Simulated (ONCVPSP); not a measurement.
# Pseudopotential generation for chromium: ONCV, PBE

Task: generate the file, and judge it by its errors in other configurations, its logarithmic derivatives, its ghosts and its cutoff.

Method: ONCVPSP 4.0.1.1 (patched build), PBE, scalar-relativistic.

**1. Settings**

Typed settings, in words:

| Property | Result |
| --- | --- |
| element | chromium (Cr, Z = 24) |
| type | optimised norm-conserving Vanderbilt (ONCV) |
| frozen core | [Ar] |
| valence charge | 6 |
| reference configuration | 3d5 4s0.5 (charge +0.5) |
| partial waves | 4s: rc 2.65 bohr, ncon 3, nbas 6, qcut 2.2 1/bohr, 1 projector; p scattering state at 0.04 Ha: rc 2.10 bohr, ncon 3, nbas 7, qcut 3.9 1/bohr, local; 3d: rc 2.10 bohr, ncon 4, nbas 9, qcut 7.4 1/bohr, 2 projectors, debl 0.5 Ha |
| local potential | the p channel |
| core correction | Teter function, fcfact 1.75, rcfact 1.05 |

**2. Generation**

File Cr.dat:

```
# ATOM AND REFERENCE CONFIGURATION
# atsym  z   nc   nv     iexc    psfile
  Cr 24.00    5    2        4      upf
#
#   n    l    f
    1    0    2.00
    2    0    2.00
    2    1    6.00
    3    0    2.00
    3    1    6.00
    3    2    5.00
    4    0    0.50
#
# PSEUDOPOTENTIAL AND OPTIMIZATION
# lmax
    2
#
#   l,   rc,      ep,       ncon, nbas, qcut
    0    2.65    0.00    3    6    2.20
    1    2.10    0.04    3    7    3.90
    2    2.10    0.00    4    9    7.40
#
# LOCAL POTENTIAL
# lloc, lpopt,  rc(5),   dvloc0
    1    5    2.10    0.00
#
# VANDERBILT-KLEINMAN-BYLANDER PROJECTORs
# l, nproj, debl
    0    1    1.90
    1    0    3.70
    2    2    0.50
#
# MODEL CORE CHARGE
# icmod, fcfact, rcfact
    3    1.75    1.05
#
# LOG DERIVATIVE ANALYSIS
# epsh1, epsh2, depsh
   -2.00    5.00    0.02
#
# OUTPUT GRID
# rlmax, drl
    6.00    0.01
#
# TEST CONFIGURATIONS
# ncnf
    4
# nvcnf
#   n    l    f
    2
    3    2    5.00
    4    0    1.00
#
    2
    3    2    5.00
    4    0    0.00
#
    2
    3    2    4.00
    4    0    0.00
#
    3
    3    2    4.00
    4    0    1.00
    4    1    1.00
#
```

Launch:

```bash
$ oncvpsp.x < Cr.dat > Cr.out
```

Output in Cr.out (without the consistency checks and plot data):

```text
ONCVPSP  (Optimized Norm-Conservinng Vanderbilt PSeudopotential)
scalar-relativistic version 4.0.1.1, modified

#   n    l    f        energy (Ha)
    1    0    2.00    -2.1624306E+02
    2    0    2.00    -2.4634233E+01
    2    1    6.00    -2.0722752E+01
    3    0    2.00    -2.8399685E+00
    3    1    6.00    -1.7916043E+00
    3    2    5.00    -2.2805146E-01
    4    0    0.50    -2.5222735E-01

Reference configufation results
  iterations    29
  all-electron total energy (Ha)   -1.05042845D+03

Begin loop to  construct optimized pseudo wave functions
and semi-local pseudopoentials for all angular momenta

Calculating optimized projector #   1

 for l=   0

    Fraction of norm inside rc  0.353315
    Optimizing pswf for qcut=   2.19 a_B^-1,  ecut=   2.41 Ha
    Residual kinetic energy error=  2.01D-03 Ha

    Energy error per electron        Cutoff
         Ha          eV             Ha
         0.01000     0.27211        1.41
         0.00100     0.02721        3.09
         0.00010     0.00272       12.10
         0.00001     0.00027       22.29

   Wellstate for l =  1  n =  4
     eigenvalue =   0.0400
     asymptotic potential =   0.5400
     half-point radius =  3.8838

Calculating optimized projector #   1

 for l=   1

    Fraction of norm inside rc  0.162650
    Optimizing pswf for qcut=   3.91 a_B^-1,  ecut=   7.63 Ha
    Residual kinetic energy error=  5.41D-04 Ha

    Energy error per electron        Cutoff
         Ha          eV             Ha
         0.01000     0.27211        1.11
         0.00100     0.02721        5.83
         0.00010     0.00272       35.55
         0.00001     0.00027       70.98

   Wellstate for l =  2  n =  4
     eigenvalue =   0.2719
     asymptotic potential =   0.7719
     half-point radius =  5.2737

Calculating optimized projector #   1

 for l=   2

    Fraction of norm inside rc  0.810278
    Optimizing pswf for qcut=   7.40 a_B^-1,  ecut=  27.35 Ha
    Residual kinetic energy error=  4.57D-06 Ha

    Energy error per electron        Cutoff
         Ha          eV             Ha
         0.01000     0.27211       18.02
         0.00100     0.02721       21.46
         0.00010     0.00272       24.15
         0.00001     0.00027       26.89

Calculating optimized projector #   2

 for l=   2

    Fraction of norm inside rc  0.120625
    Optimizing pswf for qcut=   7.40 a_B^-1,  ecut=  27.35 Ha
    Residual kinetic energy error=  5.91D-06 Ha

    Energy error per electron        Cutoff
         Ha          eV             Ha
         0.01000     0.27211       16.80
         0.00100     0.02721       21.12
         0.00010     0.00272       24.21
         0.00001     0.00027       26.96

Construct Vanderbilt / Kleinmman-Bylander projectors

B matrix Hermiticity error, ll=   2
   1   2    3.2930E-05

  Orthonormal projector coefficients -6.7248E+00 -1.7047E+00

Model core correction analysis
  based on d2Exc/dn_idn_j

d2excae - all-electron derivatives

   -2.217758D-02   -1.168780D-02
   -1.168474D-02   -3.982365D-02

d2excps - pseudofunction derivatives with no core correction

   -4.284763D-02   -1.389636D-02
   -1.388786D-02   -4.276519D-02

rms 2nd derivative error    1.055504E-02

rmatch, rhocmatch    1.4074    1.5233

Teter function model core charge with specified parameters

d2excps - pseudofunction derivatives with core correction

   -3.979490D-02   -1.370476D-02
   -1.369635D-02   -4.264004D-02

rms 2nd derivative error    9.033503E-03

Pseudoatom total energy   -9.180649

Diagnostic tests using Vanderbilt-Kleinman-Bylander pseudopotentials
  1 or more projectors used as specified by nproj input data

   l    rcore       rmatch      e in        delta e   norm test  slope test

   0   2.6533276   2.7338884  -0.2522273   0.0000208   0.9999578   1.0021333

   1   2.1012108   2.1650081   0.0400000  -0.0001708   0.9999503   0.9999503

   2   2.1012108   2.1650081  -0.2280515   0.0000208   1.0001321   1.0002042
   2   2.1012108   2.1650081   0.2719485   0.0000237   1.0000164   1.0000164

 Testing for bound ghosts
   n   l    E NL Schr. Eq   E Basis Diag.   E Cutoff

       0                       -1.010979     10.73  WARNING - GHOST(-)
   1   0       -0.252207       -0.249568     10.73

   3   2       -0.228031       -0.226983    100.42

 Testing for highly-localized positive-energy ghosts
       l    <radius>/rc     E Basis Diag.   E Cutoff

Test configuration 0

   n   l     f        eae           eps        diff
   1   0  2.0000 -216.24305911
   2   0  2.0000  -24.63423294
   2   1  6.0000  -20.72275161
   3   0  2.0000   -2.83996851
   3   1  6.0000   -1.79160434
   3   2  5.0000   -0.22805146   -0.22803067    2.08D-05
   4   0  0.5000   -0.25222735   -0.25220659    2.08D-05

    Total energies and differences
      AE_ref= -1.05042845D+03  AE_tst= -1.05042845D+03  dif=  0.00D+00
      PS_ref= -9.18064913D+00  PS_tst= -9.18064913D+00  dif=  4.35D-12
      PSP excitation error= -4.35D-12

Test configuration 1

   n   l     f        eae           eps        diff
   1   0  2.0000 -216.12151506
   2   0  2.0000  -24.51717551
   2   1  6.0000  -20.60530078
   3   0  2.0000   -2.71913842
   3   1  6.0000   -1.67000899
   3   2  5.0000   -0.10706025   -0.10661561    4.45D-04
   4   0  1.0000   -0.14726729   -0.14770242   -4.35D-04

    Total energies and differences
      AE_ref= -1.05042845D+03  AE_tst= -1.05052795D+03  dif= -9.95D-02
      PS_ref= -9.18064913D+00  PS_tst= -9.28029024D+00  dif= -9.96D-02
      PSP excitation error=  1.44D-04

Test configuration 2

   n   l     f        eae           eps        diff
   1   0  2.0000 -216.38041077
   2   0  2.0000  -24.76630002
   2   1  6.0000  -20.85527375
   3   0  2.0000   -2.97610283
   3   1  6.0000   -1.92842173
   3   2  5.0000   -0.36288425   -0.36175058    1.13D-03

    Total energies and differences
      AE_ref= -1.05042845D+03  AE_tst= -1.05027432D+03  dif=  1.54D-01
      PS_ref= -9.18064913D+00  PS_tst= -9.02700298D+00  dif=  1.54D-01
      PSP excitation error=  4.88D-04

Test configuration 3

   n   l     f        eae           eps        diff
   1   0  2.0000 -216.90515256
   2   0  2.0000  -25.30647823
   2   1  6.0000  -21.39391800
   3   0  2.0000   -3.49658088
   3   1  6.0000   -2.44236908
   3   2  4.0000   -0.83993251   -0.83708590    2.85D-03

    Total energies and differences
      AE_ref= -1.05042845D+03  AE_tst= -1.04968441D+03  dif=  7.44D-01
      PS_ref= -9.18064913D+00  PS_tst= -8.43899697D+00  dif=  7.42D-01
      PSP excitation error=  2.40D-03

Test configuration 4

   n   l     f        eae           eps        diff
   1   0  2.0000 -216.32032874
   2   0  2.0000  -24.73455686
   2   1  6.0000  -20.82082465
   3   0  2.0000   -2.92097308
   3   1  6.0000   -1.86654848
   3   2  4.0000   -0.27345997   -0.27689428   -3.43D-03
   4   0  1.0000   -0.21385940   -0.21562498   -1.77D-03
   4   1  1.0000   -0.07760445   -0.07820915   -6.05D-04

    Total energies and differences
      AE_ref= -1.05042845D+03  AE_tst= -1.05039909D+03  dif=  2.94D-02
      PS_ref= -9.18064913D+00  PS_tst= -9.15076970D+00  dif=  2.99D-02
      PSP excitation error= -5.11D-04
```

Run time: 4.5 s. Hardware: 1 thread of Neoverse-N1, shared host.

All-electron and pseudo partial waves u(r) = r·R(r), from the program's wave files:

```csv
r (bohr),4s AE,4s PS
0.132,0.1061,0.0179
0.265,0.1168,0.0372
0.398,-0.0684,0.0591
0.530,-0.2142,0.0839
0.663,-0.2644,0.1121
0.795,-0.2335,0.1431
0.928,-0.1526,0.1767
1.060,-0.0489,0.2119
1.193,0.0615,0.2492
1.325,0.1665,0.2877
1.458,0.2623,0.3284
1.590,0.3451,0.3705
1.723,0.4154,0.4143
1.855,0.4725,0.4580
1.988,0.5182,0.5003
2.120,0.5529,0.5381
2.252,0.5781,0.5692
2.385,0.5951,0.5916
2.518,0.6048,0.6042
2.650,0.6081,0.6082
2.782,0.6062,0.6062
2.915,0.5997,0.5997
3.048,0.5894,0.5895
3.180,0.5762,0.5762
3.312,0.5605,0.5606
3.445,0.5428,0.5428
```

Densities times 4π (e/bohr³); a dash where the program caps the true core:

| r (bohr) | pseudo valence | true core | model core |
| --- | --- | --- | --- |
| 0.132 | 0.0289 | – | 2.599 |
| 0.398 | 1.103 | – | 2.116 |
| 0.663 | 3.827 | 21.65 | 1.392 |
| 0.928 | 4.571 | 10.54 | 0.7262 |
| 1.193 | 2.854 | 3.789 | 0.2898 |
| 1.458 | 1.288 | 1.223 | 0.08267 |
| 1.723 | 0.598 | 0.383 | 0.01457 |
| 1.988 | 0.3365 | 0.1197 | 0.0009989 |
| 2.252 | 0.209 | 0.03791 | 5.547e-06 |
| 2.518 | 0.1342 | 0.01203 | 5.23e-05 |
| 2.782 | 0.08813 | 0.003898 | 7.651e-06 |
| 3.048 | 0.05859 | 0.001266 | 8.542e-07 |
| 3.312 | 0.03946 | 0.0004183 | 2.287e-06 |

**3. Transferability, from the output's test configurations**

The tests as a table, with energies relative to 3d5 4s0.5.

| valence configuration | charge | ΔE all-electron (eV) | error AE − PS (meV) |
| --- | --- | --- | --- |
| 3d5 4s1 | 0 | -2.707 | +3.9 |
| 3d5 4s0 | +1 | 4.194 | +13 |
| 3d4 4s0 | +2 | 20.247 | +65 |
| 3d4 4s1 4p1 | 0 | 0.799 | -14 |

**4. Scattering by logarithmic derivatives**

Taken from the files of the generation run. The phase is arctan(r·R′/R) of the radial function R, unwrapped, with energies in Ha. A pole is an energy at which the radial function vanishes at the test radius. The pseudo phase is shifted by a multiple of π to meet the all-electron one at the reference energy. Levels narrower than the energy grid can be missing from the poles. 

| channel | radius (bohr) | reference (Ha) | poles AE | poles PS | window around the reference with phases within 0.05 rad (Ha) | largest difference near zero (rad) |
| --- | --- | --- | --- | --- | --- | --- |
| s | 2.69 | -0.25 | 0.76, 4.71 | -1.04, 1.30 | -0.4 to 0.3 | 0.055 |
| p | 2.13 | 0.04 | -1.72, 2.75 | 1.86 | -0.8 to 0.4 | 0.036 |
| d | 2.13 | -0.23 | 0.02, 3.54 | 0.02, 4.45 | below 1.1 | 0.001 |

Phases (rad) along the scan:

```csv
E (Ha),s AE,s PS,d AE,d PS
-1.98,1.298,4.358,1.257,1.260
-1.62,1.245,4.201,1.209,1.212
-1.26,1.151,3.045,1.129,1.132
-0.90,0.940,1.303,0.962,0.965
-0.54,0.234,0.415,0.336,0.339
-0.18,-0.962,-0.957,-1.265,-1.265
0.18,-1.357,-1.315,-1.716,-1.716
0.54,-1.511,-1.445,-1.988,-1.988
0.90,-1.606,-1.516,-2.448,-2.432
1.26,-1.694,-1.566,-3.433,-3.357
1.62,-1.814,-1.606,-4.124,-4.058
1.98,-2.096,-1.646,-4.389,-4.336
2.34,-3.292,-1.692,-4.518,-4.469
2.70,-4.257,-1.758,-4.596,-4.548
3.06,-4.481,-1.882,-4.653,-4.600
3.42,-4.575,-2.280,-4.698,-4.638
3.78,-4.628,-3.815,-4.739,-4.669
4.14,-4.666,-4.394,-4.782,-4.694
4.50,-4.696,-4.545,-4.831,-4.716
4.86,-4.723,-4.616,-4.898,-4.736
```

**5. Convergence and ghost test**

Read off the output, the cutoffs (Ha) at which the residual kinetic energy of the hardest occupied pseudo-wave falls to 1 and 0.1 mHa per electron: 21 Ha and 24 Ha.

The program's own ghost test: GHOST(-) flagged for s at -27.5 eV; no localised positive-energy state flagged.

Cutoff (Ha) at which the first wave of each channel reaches a given error (Ha per electron):

```
  error     s     p     d
1.0e-02   1.4   1.1  18.0
3.2e-03   2.2   2.5  19.8
1.0e-03   3.1   5.8  21.5
3.2e-04   9.5  14.4  22.8
1.0e-04  12.1  35.5  24.1
3.2e-05  15.6  50.4  25.5
1.0e-05  22.3  71.0  26.9
```

**6. Outcome**

```
                                                quantity                 value
  cutoffs for 1 and 0.1 mHa per electron, occupied waves       21 Ha and 24 Ha
                                            bound ghosts        s at -27.51 eV
                                          GHOST(+) flags    none at low energy
                            largest test error (AE − PS)  +65 meV, for 3d4 4s0
largest phase difference near zero energy, channels read             0.055 rad
 rms error of d²Exc/dn², without and with the model core    10.56 and 9.03 mHa
```

**Reading.** It has a bound ghost (s), a state that the atom doesn't have, and that rules the file out. By total energies transferability is fair: the largest error is 65 meV on 20.2 eV, for 3d4 4s0. It counts as of middling hardness, with 21 Ha needed at the looser tolerance. At the looser tolerance the 3d wave is the slowest; 4s needs 3 Ha. Of the channels read, s scatters worst near zero energy, by up to 0.06 rad. All of this concerns the isolated atom, not yet a solid.
